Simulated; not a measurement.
# HfTi3N4: further runs on a relaxed guess, part 2 of 2

Aim: for this structure of HfTi3N4, compute bands, density of states and charges, tighten the relaxation and test it by its phonons.

DFT PBE, scalar-relativistic, plane waves, PAW. The steps go on from the part before.

## (5) Phonons on a q mesh

File input.yaml:

```yaml
crystal:
  lattice:
    - [3.0756289918, 0.0, 0.0]
    - [0.0, 3.0756289918, 0.0]
    - [0.0, 0.0, 8.6763615079]
  atoms:
    - { symbol: Hf, position: [0.0, 0.0, 0.0] }
    - { symbol: Ti, position: [0.5, 0.5, 0.2637626716] }
    - { symbol: Ti, position: [0.0, 0.0, 0.5] }
    - { symbol: Ti, position: [0.5, 0.5, 0.7362373284] }
    - { symbol: "N", position: [0.0, 0.0, 0.2557834009] }
    - { symbol: "N", position: [0.5, 0.5, 0.5] }
    - { symbol: "N", position: [0.0, 0.0, 0.7442165991] }
    - { symbol: "N", position: [0.5, 0.5, 0.0] }
basis:
  ecutwfc: 420
kpoints:
  mp_grid: { grid: [12, 12, 6] }
hamiltonian:
  xc: pbe
scf:
  occupations: { method: fermi_dirac, width: 0.15 }
output:
  eigenvalues: true
phonons:
  method: dfpt
  eigenvectors: true
  qmesh: [2, 2, 1]
  temperatures: { t_max: 1000, t_step: 100 }
  qpath:
    path:
      - [[0.0, 0.0, 0.0], [0.0, 0.5, 0.0], [0.5, 0.5, 0.0], [0.0, 0.0, 0.0], [0.0, 0.0, 0.5], [0.0, 0.5, 0.5], [0.5, 0.5, 0.5], [0.0, 0.0, 0.5]]
      - [[0.0, 0.5, 0.0], [0.0, 0.5, 0.5]]
      - [[0.5, 0.5, 0.0], [0.5, 0.5, 0.5]]
    npoints: 8
```

Run with:

```console
$ dft run input.yaml --threads 1 --pin off --max-ram 2560MiB --backend cpu --events-out ev --progress --plain --runs-dir out
```

What it wrote:

```text
Warning: RAYON_NUM_THREADS=1 ignored (pool sized by the plan → 1); use --threads N
band count auto-derived: 51 (N_el = 82.0; filled up to band 41; 50 by the electrons, moments and atoms)
Engine: dft, aarch64-unknown-linux-gnu
Pseudopotentials: kind: paw
Pseudopotential: Hf, paw, valence charge 26, recommended cutoff 420 eV (normal), Hf.paw
Pseudopotential: Ti, paw, valence charge 12, recommended cutoff 420 eV (normal), Ti.paw
Pseudopotential: N, paw, valence charge 5, recommended cutoff 420 eV (normal), N.paw
Functional definition: PBE
  parameter kappa = 0.804
  parameter beta = 0.06672455060314922
  exchange = pbe_x(kappa = kappa, mu = beta*pi^2/3)
  correlation = pbe_c(beta = beta)
Crystal: 8 atoms, lattice volume = 82.074 Å³
Basis set: ecut = 420 eV, 1629 PW (Γ), exchange–correlation on 48×48×120 points (8 copies of the dense FFT grid, shifted against one another)
Bands: 51, of which v1, the nominal top of the filled ones, is band 41 counted from 1 (40 counted from 0)
Symmetry: 16 space group operations
k-points: 112 of 864
Non-local potential: Hf, projectors of the file, l = 0: 3, l = 1: 2, l = 2: 2, l = 3: 3
Non-local potential: Ti, projectors of the file, l = 0: 3, l = 1: 2, l = 2: 3, l = 3: 1
Non-local potential: N, projectors of the file, l = 0: 2, l = 1: 2, l = 2: 1
PAW form: soft (Blöchl's): semilocal exchange-correlation on the pseudo side does not see the compensation charge
PAW one-centre angular grid: Hf, 590 points (default); XC on 64 Gauss nodes
PAW one-centre angular grid: Ti, 590 points (default); XC on 64 Gauss nodes
PAW one-centre angular grid: N, 110 points (default); XC on 64 Gauss nodes
Initial density: superposition of atomic densities (neutral atoms: chi_scale 0, normalization atom), corrected by the library's trained network
Initial wavefunctions: pseudopotential atomic-orbital guess
Functional: x = pbe(κ = 0.804, μ = 0.2195149727645171), c = pbe(β = 0.06672455060314922)
SCF iter   1: F=—  HF=-24769.945912 eV  |F-HF|=—  |Δ(HF+E_count)|=         —  Δρ=4.13e-3  dr2=3.91e-2  ethr=1.77e-3  ⟨swp⟩=5.4  Hψ=41357  notcnv=0  defer=38
automatic band count: the SCF goes on with 61 bands, as 51 were too few: they end inside the smearing window of the response
preconditioner: auto → Kerker (q_TF=auto, 2.728 Å⁻¹)  [metal: Δε(μ)=0.017 eV  Ē_g=20.019 eV  σ=0.150 eV  W_gap=0.03  n_scr=26 (ndim 8)  ℏωp=35.3 eV  f_vac=0.000  D(μ)=3.33/eV (n_scr^D=26)]
SCF iter   2: F=—  HF=-24769.944258 eV  |F-HF|=—  |Δ(HF+E_count)|=   1.65e-3  Δρ=2.35e-3  dr2=1.60e-2  ethr=4.76e-5  ⟨swp⟩=1.1  Hψ=7964  notcnv=0  defer=27
SCF iter   3: F=—  HF=-24769.943198 eV  |F-HF|=—  |Δ(HF+E_count)|=   1.06e-3  Δρ=3.29e-4  dr2=5.84e-4  ethr=1.95e-5  ⟨swp⟩=1.0  Hψ=6687  notcnv=0  defer=27
SCF iter   4: F=—  HF=-24769.943155 eV  |F-HF|=—  |Δ(HF+E_count)|=   4.36e-5  Δρ=1.51e-4  dr2=6.92e-5  ethr=7.12e-7  ⟨swp⟩=1.0  Hψ=6690  notcnv=0  defer=27
SCF iter   5: F=—  HF=-24769.943151 eV  |F-HF|=—  |Δ(HF+E_count)|=   3.20e-6  Δρ=9.09e-5  dr2=1.13e-5  ethr=8.44e-8  ⟨swp⟩=2.1  Hψ=10774  notcnv=0  defer=27
SCF iter   6: F=—  HF=-24769.943136 eV  |F-HF|=—  |Δ(HF+E_count)|=   1.50e-5  Δρ=4.28e-5  dr2=3.91e-6  ethr=1.38e-8  ⟨swp⟩=2.2  Hψ=11105  notcnv=0  defer=27
SCF iter   7: F=—  HF=-24769.943140 eV  |F-HF|=—  |Δ(HF+E_count)|=   3.50e-6  Δρ=1.03e-5  dr2=2.25e-7  ethr=4.77e-9  ⟨swp⟩=1.9  Hψ=6961  notcnv=0  defer=27
SCF iter   8: F=—  HF=-24769.943140 eV  |F-HF|=—  |Δ(HF+E_count)|=   3.42e-8  Δρ=2.58e-6  dr2=7.19e-9  ethr=2.74e-10  ⟨swp⟩=2.0  Hψ=8569  notcnv=0  defer=27
SCF iter   9: F=—  HF=-24769.943140 eV  |F-HF|=—  |Δ(HF+E_count)|=   2.58e-9  Δρ=5.74e-7  dr2=4.12e-10  ethr=8.77e-12  ⟨swp⟩=2.0  Hψ=11299  notcnv=0  defer=27
SCF iter  10: F=—  HF=-24769.943140 eV  |F-HF|=—  |Δ(HF+E_count)|=  1.02e-10  Δρ=1.66e-7  dr2=5.89e-11  ethr=1.00e-12  ⟨swp⟩=2.0  Hψ=7471  notcnv=0  defer=27
SCF iter  11: F=-24769.943140 eV  HF=-24769.943140 eV  |F-HF|=1.09e-11  |Δ(HF+E_count)|=  3.64e-12  Δρ=5.53e-8  dr2=5.36e-12  ethr=1.00e-12  ⟨swp⟩=8.5  Hψ=26866  notcnv=0
SCF 1 converged in 11 iterations: F = -24769.943140 eV  dr2 = 5.36e-12
phonons: the bands overlap, so this run is a metal and interpolates without the dipole-dipole term. If the crystal is really an insulator or semiconductor, its LO-TO splitting is missing
NSCF: frozen V_eff on 112 k-points
NSCF: frozen V_eff on 196 k-points
DFPT response loops at q = (0, 0, 0) (fractional): preconditioner auto → Kerker (q_TF=auto, 2.728 Å⁻¹) (partly filled bands, converged f_vac=0.000); β = 1.00, the filter's whole step (`scf.mixing.beta` (0.50) is not read by the response loops under this deck's `scf.mixing.preconditioner`; to damp them name `kerker` or `kerker_dos`, under which they read `scf.mixing.beta`, and type it under 1.00, their step now; both keys bind the ground state too); Broyden in place of MSR1
the response loops of the zone centre start from zero, take more passes and end by a threshold: the memory limit or budget leaves too little room for the subspace of the ground state's own states beside the solves, or none could be made (phonons.method)
NSCF: frozen V_eff on 392 k-points
DFPT response loops at q = (0, -0.5, 0) (fractional): mixed as the last ones told, above
phonons.qmesh, q = [0.0000, -0.5000, 0.0000]: its response loops start from zero, take more passes and end by a threshold: the memory limit or budget leaves too little room for the subspace of the ground state's own states beside the solves, or none could be made (phonons.method)
```

Wall time 56 min (1 thread of Arm Neoverse V1, shared host).

Time ran out before the run ended; nothing from it is used below.

## (6) Zone-centre modes

Edit input.yaml of step 5 so:

```diff
@@ -27,9 +27 @@
   eigenvectors: true
-  qmesh: [2, 2, 1]
-  temperatures: { t_max: 1000, t_step: 100 }
-  qpath:
-    path:
-      - [[0.0, 0.0, 0.0], [0.0, 0.5, 0.0], [0.5, 0.5, 0.0], [0.0, 0.0, 0.0], [0.0, 0.0, 0.5], [0.0, 0.5, 0.5], [0.5, 0.5, 0.5], [0.0, 0.0, 0.5]]
-      - [[0.0, 0.5, 0.0], [0.0, 0.5, 0.5]]
-      - [[0.5, 0.5, 0.0], [0.5, 0.5, 0.5]]
-    npoints: 8
```

Run with:

```console
$ dft run input.yaml --threads 1 --pin off --max-ram 2560MiB --backend cpu --events-out ev --progress --plain --runs-dir out
```

What it wrote:

```text
Warning: RAYON_NUM_THREADS=1 ignored (pool sized by the plan → 1); use --threads N
band count auto-derived: 51 (N_el = 82.0; filled up to band 41; 50 by the electrons, moments and atoms)
zone centre: on kpoints.mp_grid the ground state, and the responses unless they are solved on pairs of k-points, stand on 196 of the mesh's 864 k-points, reduced under 4 symmetry operations, with k and −k counted as one. Each operation leaves every solved displacement unchanged or reverses it
[... 10 set-up lines as earlier in the session ...]
Crystal: 8 atoms, lattice volume = 82.074 Å³
Basis set: ecut = 420 eV, 1629 PW (Γ), exchange–correlation on 48×48×120 points (8 copies of the dense FFT grid, shifted against one another)
Bands: 51, of which v1, the nominal top of the filled ones, is band 41 counted from 1 (40 counted from 0)
[... 1 set-up line as earlier in the session ...]
k-points: 196 of 864 (irreducible under 4 space group operations, time reversal used)
[... 10 set-up lines as earlier in the session ...]
SCF iter   1: F=—  HF=-24769.945897 eV  |F-HF|=—  |Δ(HF+E_count)|=         —  Δρ=4.13e-3  dr2=3.91e-2  ethr=1.77e-3  ⟨swp⟩=5.4  Hψ=72545  notcnv=0  defer=61
automatic band count: the SCF goes on with 61 bands, as 51 were too few: they end inside the smearing window of the response
preconditioner: auto → Kerker (q_TF=auto, 2.728 Å⁻¹)  [metal: Δε(μ)=0.017 eV  Ē_g=20.019 eV  σ=0.150 eV  W_gap=0.03  n_scr=26 (ndim 8)  ℏωp=35.3 eV  f_vac=0.000  D(μ)=3.33/eV (n_scr^D=26)]
SCF iter   2: F=—  HF=-24769.944257 eV  |F-HF|=—  |Δ(HF+E_count)|=   1.64e-3  Δρ=2.35e-3  dr2=1.60e-2  ethr=4.77e-5  ⟨swp⟩=1.1  Hψ=13934  notcnv=0  defer=44
SCF iter   3: F=—  HF=-24769.943200 eV  |F-HF|=—  |Δ(HF+E_count)|=   1.06e-3  Δρ=3.28e-4  dr2=5.83e-4  ethr=1.95e-5  ⟨swp⟩=1.0  Hψ=11689  notcnv=0  defer=44
SCF iter   4: F=—  HF=-24769.943158 eV  |F-HF|=—  |Δ(HF+E_count)|=   4.22e-5  Δρ=1.52e-4  dr2=6.99e-5  ethr=7.11e-7  ⟨swp⟩=1.0  Hψ=11719  notcnv=0  defer=44
SCF iter   5: F=—  HF=-24769.943154 eV  |F-HF|=—  |Δ(HF+E_count)|=   4.07e-6  Δρ=9.33e-5  dr2=1.22e-5  ethr=8.52e-8  ⟨swp⟩=2.0  Hψ=18618  notcnv=0  defer=44
SCF iter   6: F=—  HF=-24769.943141 eV  |F-HF|=—  |Δ(HF+E_count)|=   1.34e-5  Δρ=4.33e-5  dr2=3.96e-6  ethr=1.49e-8  ⟨swp⟩=2.1  Hψ=19318  notcnv=0  defer=44
SCF iter   7: F=—  HF=-24769.943140 eV  |F-HF|=—  |Δ(HF+E_count)|=   7.46e-7  Δρ=1.01e-5  dr2=2.09e-7  ethr=4.83e-9  ⟨swp⟩=1.9  Hψ=12163  notcnv=0  defer=44
SCF iter   8: F=—  HF=-24769.943140 eV  |F-HF|=—  |Δ(HF+E_count)|=   3.30e-8  Δρ=2.55e-6  dr2=7.03e-9  ethr=2.55e-10  ⟨swp⟩=2.0  Hψ=14962  notcnv=0  defer=44
SCF iter   9: F=—  HF=-24769.943140 eV  |F-HF|=—  |Δ(HF+E_count)|=   3.45e-9  Δρ=5.82e-7  dr2=4.16e-10  ethr=8.58e-12  ⟨swp⟩=2.0  Hψ=19748  notcnv=0  defer=44
SCF iter  10: F=—  HF=-24769.943140 eV  |F-HF|=—  |Δ(HF+E_count)|=  1.24e-10  Δρ=1.66e-7  dr2=5.88e-11  ethr=1.00e-12  ⟨swp⟩=2.0  Hψ=13061  notcnv=0  defer=44
SCF iter  11: F=-24769.943140 eV  HF=-24769.943140 eV  |F-HF|=7.28e-12  |Δ(HF+E_count)|=  7.28e-12  Δρ=5.67e-8  dr2=5.76e-12  ethr=1.00e-12  ⟨swp⟩=8.5  Hψ=46923  notcnv=0
SCF 1 converged in 11 iterations: F = -24769.943140 eV  dr2 = 5.76e-12
DFPT response loops at Γ: preconditioner auto → Kerker (q_TF=auto, 2.728 Å⁻¹) (partly filled bands, converged f_vac=0.000); β = 1.00, the filter's whole step (`scf.mixing.beta` (0.50) is not read by the response loops under this deck's `scf.mixing.preconditioner`; to damp them name `kerker` or `kerker_dos`, under which they read `scf.mixing.beta`, and type it under 1.00, their step now; both keys bind the ground state too); Broyden in place of MSR1
the run's response loops start from zero, take more passes and end by a threshold: the memory limit or budget leaves too little room for the subspace of the ground state's own states beside the solves, or none could be made (phonons.method)
```

Wall time 19 min (1 thread of Arm Neoverse V1, shared host).

It was stopped at the time limit.

## (7) Summary of results

This closing draws on all 2 parts.

| quantity | value |
| --- | --- |
| gap | none (metal) |
| states at the Fermi level | 3.80 per eV per cell |
| Bader charges | Hf +2.08, Ti +1.71, N -1.86 to -1.76 e |

**Reading.** Bands cross the Fermi level: a metal at this level of theory. Of the projected weight within 0.25 eV of the Fermi level, the largest part is Ti 3d (75 %). Bader charges reach 2.1 e, so charge transfer in this metal is strong. These runs have no spin-orbit coupling; with Hf it would split and shift bands.
